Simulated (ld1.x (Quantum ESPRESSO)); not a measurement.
# Bromine: generating and testing a TM potential

Aim: build the potential from the settings below, then test how well it stands in for the atom: other configurations, scattering, ghost states and the plane-wave cutoff that it needs.

Method: ld1.x (Quantum ESPRESSO) 7.5, PBE, scalar-relativistic.

**1. Settings**

The settings as typed:

```json
{
  "element": "bromine (Br, Z = 35)",
  "type": "norm-conserving Troullier–Martins (Kleinman–Bylander form)",
  "frozen core": "[Ar] 3d10",
  "valence charge": "7",
  "reference configuration": "4s1.75 4p5.25",
  "partial waves": "4s (bound): rc 1.25 bohr; 4d channel at 0.05 Ry: rc 1.45 bohr; 4p (bound): rc 1.60 bohr",
  "local potential": "the p channel",
  "core correction": "a·sin(br)/r model core inside 1.00 bohr"
}
```

The nodes and maxima of the atom's own shells, from an earlier all-electron run, set the scale for the radii.

All-electron outer shells of the reference configuration (PBE, scalar-relativistic, ld1.x):

| shell | level (eV) | outermost node (bohr) | outermost maximum (bohr) |
| --- | --- | --- | --- |
| 3p | -173.89 | 0.21 | 0.48 |
| 3d | -67.11 | – | 0.43 |
| 4s | -20.34 | 0.67 | 1.41 |
| 4p | -8.01 | 0.70 | 1.66 |

**2. Generating the potential**

Br.in

```
 &input
   title='Br', zed=35., rel=1, dft='PBE', iswitch=3,
   config='[Ar] 3d10 4s1.75 4p5.25 4d-2',
   nld=3, rlderiv=1.75, eminld=-3.0, emaxld=5.0, deld=0.02
 /
 &inputp
   pseudotype=2, tm=.true., lloc=1,
   nlcc=.true., rcore=1.00,
   file_pseudopw='Br.UPF', file_wfcaegen='ae.wfc', file_wfcncgen='nc.wfc', file_beta='beta', file_chi='chi'
 /
3
4S  1  0   1.75   0.00  1.25  1.25  0.0
4D  3  2  -2.00   0.05  1.45  1.45  0.0
4P  2  1   5.25   0.00  1.60  1.60  0.0
 &test
   configts(1)='4s1.75 4p5.25'
 /
```

Launch:

```
$ ld1.x < Br.in > Br.out
```

The output, Br.out (without the banner and most projector matrices):

```text
     Program LD1 v.7.5
     --------------------------- All-electron run ----------------------------

     Br
     scalar relativistic calculation

     atomic number is 35.00
     dft =PBE   lsd =0 sic =0 latt =0  beta=0.20 tr2=1.0E-14
     Exchange-correlation= PBE
                           (   1   4   3   4   0   0   0)
     mesh =1213 r(mesh) =  98.95369 a.u. xmin = -7.00 dx = 0.01250
     1 Ry =  13.60569312 eV, c = 137.03599908

     n l     nl                  e(Ry)          e(Ha)          e(eV)
     1 0     1S 1( 2.00)      -978.8945      -489.4472    -13318.5380
     2 0     2S 1( 2.00)      -127.4099       -63.7050     -1733.5001
     2 1     2P 1( 6.00)      -112.3762       -56.1881     -1528.9556
     3 0     3S 1( 2.00)       -17.5278        -8.7639      -238.4776
     3 1     3P 1( 6.00)       -12.7809        -6.3904      -173.8925
     3 2     3D 1(10.00)        -4.9326        -2.4663       -67.1111
     4 0     4S 1( 1.75)        -1.4947        -0.7474       -20.3365
     4 1     4P 1( 5.25)        -0.5889        -0.2945        -8.0125

     final scf error:  1.0E-14 reached in  35 iterations

     Etot =   -5212.603557 Ry,   -2606.301778 Ha,  -70921.084364 eV

     Ekin =    5325.372720 Ry,    2662.686360 Ha,   72455.386997 eV
     Encl =  -12568.317281 Ry,   -6284.158641 Ha, -171000.668005 eV
     Eh   =    2214.493521 Ry,    1107.246760 Ha,   30129.719266 eV
     Exc  =    -184.152516 Ry,     -92.076258 Ha,   -2505.522622 eV

     normalization and overlap integrals

     s(1S/1S) =  1.000000  <r> =   0.0427  <r2> =    0.0025  r(max) =   0.0279
     s(2S/2S) =  1.000000  <r> =   0.1895  <r2> =    0.0424  r(max) =   0.1584
     s(2P/2P) =  1.000000  <r> =   0.1654  <r2> =    0.0335  r(max) =   0.1280
     s(3S/3S) =  1.000000  <r> =   0.5514  <r2> =    0.3498  r(max) =   0.4817
     s(3P/3P) =  1.000000  <r> =   0.5641  <r2> =    0.3727  r(max) =   0.4817
     s(3D/3D) =  1.000000  <r> =   0.5902  <r2> =    0.4323  r(max) =   0.4305
     s(4S/4S) =  1.000000  <r> =   1.6716  <r2> =    3.2076  r(max) =   1.4115
     s(4P/4P) =  1.000000  <r> =   2.0961  <r2> =    5.1845  r(max) =   1.6606

     ------------------------ End of All-electron run ------------------------

     --------------------- Generating NC pseudopotential ---------------------

      Generating local pot.: lloc=1, matching radius rcloc =   1.6000

      Computing core charge for nlcc:

       r > 1.01 : true rho core
       r < 1.01 : rho core = a sin(br)/r    a=  12.27  b=   2.66

      Integrated core pseudo-charge :   6.10

      Wfc   4S  rcut= 1.246  Using Troullier-Martins method

      Wfc   4D  rcut= 1.447  Using Troullier-Martins method

     ------------------- End of pseudopotential generation -------------------

     [... the all-electron block is printed once more ...]


     Computing logarithmic derivative in   1.75667
     Computing logarithmic derivative in   1.75667
     Computing the partial wave expansion
     R is outside the sphere for l=    0 j= 0.00
       no projector for channel:   1
     R is outside the sphere for l=    2 j= 0.00

     ---------------------- Testing the pseudopotential ----------------------

     Br
     scalar relativistic calculation

     atomic number is 35.00   valence charge is  7.00
     dft =PBE   lsd =0 sic =0 latt =0  beta=0.20 tr2=1.0E-14
     mesh =1213 r(mesh) =  98.95369 xmin = -7.00 dx = 0.01250

     n l     nl             e AE (Ry)        e PS (Ry)    De AE-PS (Ry)
     1 0     4S   1( 1.75)       -1.49471       -1.49472        0.00001
     2 1     4P   1( 5.25)       -0.58891       -0.58891        0.00000

     eps = 5.8E-16  iter = 14

     Etot =   -5212.603557 Ry,   -2606.301778 Ha,  -70921.084364 eV
     Etotps =   -36.862231 Ry,     -18.431116 Ha,    -501.536209 eV

     Ekin =       8.641146 Ry,       4.320573 Ha,     117.568782 eV
     Encl =     -51.841142 Ry,     -25.920571 Ha,    -705.334675 eV
     Ehrt =      22.285051 Ry,      11.142525 Ha,     303.203562 eV
     Ecxc =     -16.032633 Ry,      -8.016317 Ha,    -218.135086 eV
     (Ecc =     -10.096725 Ry,      -5.048363 Ha,    -137.372948 eV)
     Epseu=       0.085347 Ry,       0.042674 Ha,       1.161207 eV

     ---------------------- End of pseudopotential test ----------------------
```

Wall time 1.5 s (1 thread of Neoverse-V1, shared host). (Generation and the later configuration tests together.)

All-electron and pseudo partial waves u(r) = r·R(r), from the program's wave files:

```
r (bohr)    4p AE   4p PS
   0.080   0.1995  0.0032
   0.160   0.1140  0.0126
   0.240  -0.1108  0.0284
   0.320  -0.2781  0.0507
   0.400  -0.3388  0.0794
   0.480  -0.3092  0.1147
   0.560  -0.2210  0.1565
   0.640  -0.1020  0.2045
   0.720   0.0279  0.2583
   0.800   0.1561  0.3169
   0.880   0.2750  0.3790
   0.960   0.3809  0.4424
   1.040   0.4720  0.5049
   1.120   0.5483  0.5638
   1.200   0.6105  0.6167
   1.280   0.6595  0.6615
   1.360   0.6967  0.6971
   1.440   0.7230  0.7231
   1.520   0.7401  0.7401
   1.600   0.7490  0.7490
   1.680   0.7510  0.7510
   1.760   0.7471  0.7471
   1.840   0.7385  0.7385
   1.920   0.7259  0.7259
   2.000   0.7101  0.7101
   2.080   0.6919  0.6919
```

**3. Testing the new file in other configurations**

Br.test.in

```
 &input
   title='Br', zed=35., rel=1, dft='PBE', iswitch=2,
   config='[Ar] 3d10 4s1.75 4p5.25 4d-2'
 /
 &test
   file_pseudo='Br.UPF', nconf=8,
   configts(1)='4s1.75 4p5.25',
   configts(2)='4s2 4p5',
   configts(3)='4s2 4p4',
   configts(4)='4s2 4p3',
   configts(5)='4s2 4p5.3',
   configts(6)='4s2 4p2',
   configts(7)='4s1 4p5',
   configts(8)='4s1 4p6'
 /
```

Launch:

```
$ ld1.x < Br.test.in > Br.test.out
```

Br.test.out, the pseudopotential blocks:

```text
     ---------------------- Testing the pseudopotential ----------------------

     Br
     scalar relativistic calculation

     atomic number is 35.00   valence charge is  7.00
     dft =PBE   lsd =0 sic =0 latt =0  beta=0.20 tr2=1.0E-14
     mesh =1213 r(mesh) =  98.95369 xmin = -7.00 dx = 0.01250

     n l     nl             e AE (Ry)        e PS (Ry)    De AE-PS (Ry)
     1 0     4S   1( 1.75)       -1.49471       -1.49472        0.00001
     2 1     4P   1( 5.25)       -0.58891       -0.58891        0.00000

     eps = 5.8E-16  iter = 14

     Etot =   -5212.603556 Ry,   -2606.301778 Ha,  -70921.084358 eV
     Etotps =   -36.862231 Ry,     -18.431116 Ha,    -501.536209 eV

     Ekin =       8.641146 Ry,       4.320573 Ha,     117.568782 eV
     Encl =     -51.841142 Ry,     -25.920571 Ha,    -705.334675 eV
     Ehrt =      22.285051 Ry,      11.142525 Ha,     303.203562 eV
     Ecxc =     -16.032633 Ry,      -8.016317 Ha,    -218.135086 eV
     (Ecc =     -10.096725 Ry,      -5.048363 Ha,    -137.372948 eV)
     Epseu=       0.085347 Ry,       0.042674 Ha,       1.161207 eV

     ---------------------- End of pseudopotential test ----------------------

     ---------------------- Testing the pseudopotential ----------------------

     Br
     [...]
     n l     nl             e AE (Ry)        e PS (Ry)    De AE-PS (Ry)
     1 0     4S   1( 2.00)       -1.47984       -1.47962       -0.00022
     2 1     4P   1( 5.00)       -0.57767       -0.57768        0.00001

     eps = 4.8E-15  iter = 12

     Etot =   -5212.829535 Ry,   -2606.414768 Ha,  -70924.158959 eV
     Etotps =   -37.088200 Ry,     -18.544100 Ha,    -504.610663 eV
     dEtot_ae =      -0.225979 Ry
     dEtot_ps =      -0.225968 Ry,   Delta E=      -0.000011 Ry

     [...]
     ---------------------- End of pseudopotential test ----------------------

     ---------------------- Testing the pseudopotential ----------------------

     Br
     [...]
     n l     nl             e AE (Ry)        e PS (Ry)    De AE-PS (Ry)
     1 0     4S   1( 2.00)       -2.23398       -2.23374       -0.00024
     2 1     4P   1( 4.00)       -1.28406       -1.28400       -0.00006

     eps = 3.6E-15  iter =  9

     Etot =   -5211.906836 Ry,   -2605.953418 Ha,  -70911.604995 eV
     Etotps =   -36.165378 Ry,     -18.082689 Ha,    -492.055035 eV
     dEtot_ae =       0.696720 Ry
     dEtot_ps =       0.696853 Ry,   Delta E=      -0.000133 Ry

     [...]
     ---------------------- End of pseudopotential test ----------------------

     ---------------------- Testing the pseudopotential ----------------------

     Br
     [...]
     n l     nl             e AE (Ry)        e PS (Ry)    De AE-PS (Ry)
     1 0     4S   1( 2.00)       -3.07502       -3.07534        0.00031
     2 1     4P   1( 3.00)       -2.07453       -2.07486        0.00034

     eps = 9.2E-15  iter =  8

     Etot =   -5210.233974 Ry,   -2605.116987 Ha,  -70888.844544 eV
     Etotps =   -34.492160 Ry,     -17.246080 Ha,    -469.289741 eV
     dEtot_ae =       2.369583 Ry
     dEtot_ps =       2.370072 Ry,   Delta E=      -0.000489 Ry

     [...]
     ---------------------- End of pseudopotential test ----------------------

     ---------------------- Testing the pseudopotential ----------------------

     Br
     [...]
     n l     nl             e AE (Ry)        e PS (Ry)    De AE-PS (Ry)
     1 0     4S   1( 2.00)       -1.27532       -1.27514       -0.00017
     2 1     4P   1( 5.30)       -0.38640       -0.38644        0.00004

     eps = 1.4E-15  iter = 20

     Etot =   -5212.973845 Ry,   -2606.486922 Ha,  -70926.122387 eV
     Etotps =   -37.232544 Ry,     -18.616272 Ha,    -506.574572 eV
     dEtot_ae =      -0.370288 Ry
     dEtot_ps =      -0.370313 Ry,   Delta E=       0.000025 Ry

     [...]
     ---------------------- End of pseudopotential test ----------------------

     ---------------------- Testing the pseudopotential ----------------------

     Br
     [...]
     n l     nl             e AE (Ry)        e PS (Ry)    De AE-PS (Ry)
     1 0     4S   1( 2.00)       -3.98388       -3.98600        0.00212
     2 1     4P   1( 2.00)       -2.93163       -2.93356        0.00194

     eps = 3.0E-15  iter =  7

     Etot =   -5207.736308 Ry,   -2603.868154 Ha,  -70854.862071 eV
     Etotps =   -31.993084 Ry,     -15.996542 Ha,    -435.288088 eV
     dEtot_ae =       4.867248 Ry
     dEtot_ps =       4.869147 Ry,   Delta E=      -0.001899 Ry

     [...]
     ---------------------- End of pseudopotential test ----------------------

     ---------------------- Testing the pseudopotential ----------------------

     Br
     [...]
     n l     nl             e AE (Ry)        e PS (Ry)    De AE-PS (Ry)
     1 0     4S   1( 1.00)       -2.29409       -2.29482        0.00073
     2 1     4P   1( 5.00)       -1.33246       -1.33249        0.00003

     eps = 9.2E-15  iter = 11

     Etot =   -5210.951055 Ry,   -2605.475528 Ha,  -70898.600937 eV
     Etotps =   -35.209279 Ry,     -17.604640 Ha,    -479.046650 eV
     dEtot_ae =       1.652501 Ry
     dEtot_ps =       1.652952 Ry,   Delta E=      -0.000451 Ry

     [...]
     ---------------------- End of pseudopotential test ----------------------

     ---------------------- Testing the pseudopotential ----------------------

     Br
     [...]
     n l     nl             e AE (Ry)        e PS (Ry)    De AE-PS (Ry)
     1 0     4S   1( 1.00)       -1.53798       -1.53864        0.00067
     2 1     4P   1( 6.00)       -0.62168       -0.62165       -0.00002

     eps = 9.1E-16  iter = 13

     Etot =   -5211.920279 Ry,   -2605.960139 Ha,  -70911.787892 eV
     Etotps =   -36.178647 Ry,     -18.089323 Ha,    -492.235568 eV
     dEtot_ae =       0.683278 Ry
     dEtot_ps =       0.683585 Ry,   Delta E=      -0.000307 Ry

     [...]
     ---------------------- End of pseudopotential test ----------------------
```

Excitation and ionisation energies from 4s1.75 4p5.25, with the error of the potential.

| valence configuration | charge | ΔE all-electron (eV) | error AE − PS (meV) |
| --- | --- | --- | --- |
| 4s2 4p5 | 0 | -3.075 | -0.1 |
| 4s2 4p4 | +1 | 9.479 | -1.8 |
| 4s2 4p3 | +2 | 32.240 | -6.7 |
| 4s2 4p5.3 | -0.3 | -5.038 | +0.3 |
| 4s2 4p2 | +3 | 66.222 | -26 |
| 4s1 4p5 | +1 | 22.483 | -6.1 |
| 4s1 4p6 | 0 | 9.296 | -4.2 |

**4. Does it scatter like the atom?**

Taken from the files of the generation run. The phase is arctan(r·u′/u) with u = r·R, unwrapped, with energies in Ry. A pole is an energy at which the radial function vanishes at the test radius. The pseudo phase is shifted by a multiple of π to meet the all-electron one at the reference energy. Levels narrower than the energy grid can be missing from the poles. The last column is the largest difference on the grid between −1 and +1 Ry.

| channel | radius (bohr) | reference (Ry) | poles AE | poles PS | window around the reference with phases within 0.05 rad (Ry) | largest difference near zero (rad) |
| --- | --- | --- | --- | --- | --- | --- |
| s | 1.76 | -1.49 | 1.88 | 1.97 | the whole range | 0.004 |
| p | 1.76 | -0.59 | 3.79 | 3.58 | the whole range | 0.004 |
| d | 1.76 | 0.05 | none | none | the whole range | 0.002 |

Phases (rad) along the scan:

```csv
E (Ry),p AE,p PS,s AE,s PS
-3.00,1.099,1.096,0.782,0.784
-2.52,1.020,1.017,0.467,0.469
-2.04,0.901,0.898,-0.072,-0.071
-1.56,0.706,0.704,-0.658,-0.658
-1.08,0.371,0.370,-1.027,-1.026
-0.60,-0.148,-0.148,-1.230,-1.229
-0.12,-0.666,-0.667,-1.351,-1.349
0.36,-1.002,-1.004,-1.431,-1.428
0.84,-1.196,-1.201,-1.487,-1.484
1.32,-1.317,-1.323,-1.531,-1.526
1.80,-1.398,-1.405,-1.566,-1.560
2.28,-1.456,-1.464,-1.595,-1.588
2.76,-1.501,-1.510,-1.622,-1.613
3.24,-1.537,-1.548,-1.646,-1.635
3.72,-1.567,-1.580,-1.669,-1.656
4.20,-1.594,-1.609,-1.693,-1.676
4.68,-1.618,-1.636,-1.716,-1.696
```

**5. Cutoff and ghost test in a Bessel basis**

This step uses the generator's waves and projectors in a separate script. Basis: spherical Bessel functions vanishing at 20 bohr, q² up to the cutoff; potential fixed at the reference.

All-electron valence levels (Ry): 4s -1.4947, 4p -0.5889. The lowest levels of each channel (Ry) by cutoff; the last column sums, over occupied levels, occupation times the distance from the level at 400 Ry. A positive value at high cutoff is not a bound level.

```csv
cutoff (Ry),s #1,d #1,p #1,f #1,Σ f·Δε (mRy)
8,-1.2787,0.0706,-0.5706,0.1180,474.2
18,-1.4694,0.0705,-0.5803,0.1180,89.8
35,-1.4794,0.0704,-0.5886,0.1180,28.6
50,-1.4918,0.0699,-0.5887,0.1180,6.2
80,-1.4932,-4.5440,-0.5889,0.1180,2.7
100,-1.4943,-5.2583,-0.5889,0.1180,0.8
120,-1.4945,-5.4145,-0.5889,0.1180,0.4
400,-1.4947,-5.5319,-0.5889,0.1180,0.0
```

The sum stays within 10 mRy from 50 Ry and within 1 mRy from 100 Ry. The sum leaves out empty levels, which can need more. Ghost test: ghost state, bound below the all-electron valence or empty levels of the same l: d at -75.3 eV.

**6. What came out**

| quantity | value |
| --- | --- |
| cutoffs for 10 and 1 mRy, occupied levels | 50 Ry and 100 Ry |
| bound ghosts | d at -75.27 eV |
| largest test error (AE − PS) | -26 meV, for 4s2 4p2 |
| largest phase difference near zero energy, channels read | 0.004 rad |

What this shows: It has a bound ghost (d), a state that the atom doesn't have, and that rules the file out. By total energies transferability is fair: the largest error is 26 meV on 66.2 eV, for 4s2 4p2. That test lies far up in energy; among those under 40 eV, nearer to bonding, the largest error is 6.7 meV. By its cutoff, 50 Ry for the looser tolerance, it is of middling hardness. The slowest occupied level is 4s: taken alone it needs 90 Ry to come within 1 mRy, against 30 Ry for 4p. Near zero energy the phases of the channels with partial waves agree within 0.004 rad. These are tests on the free atom; a crystal test is still owed.
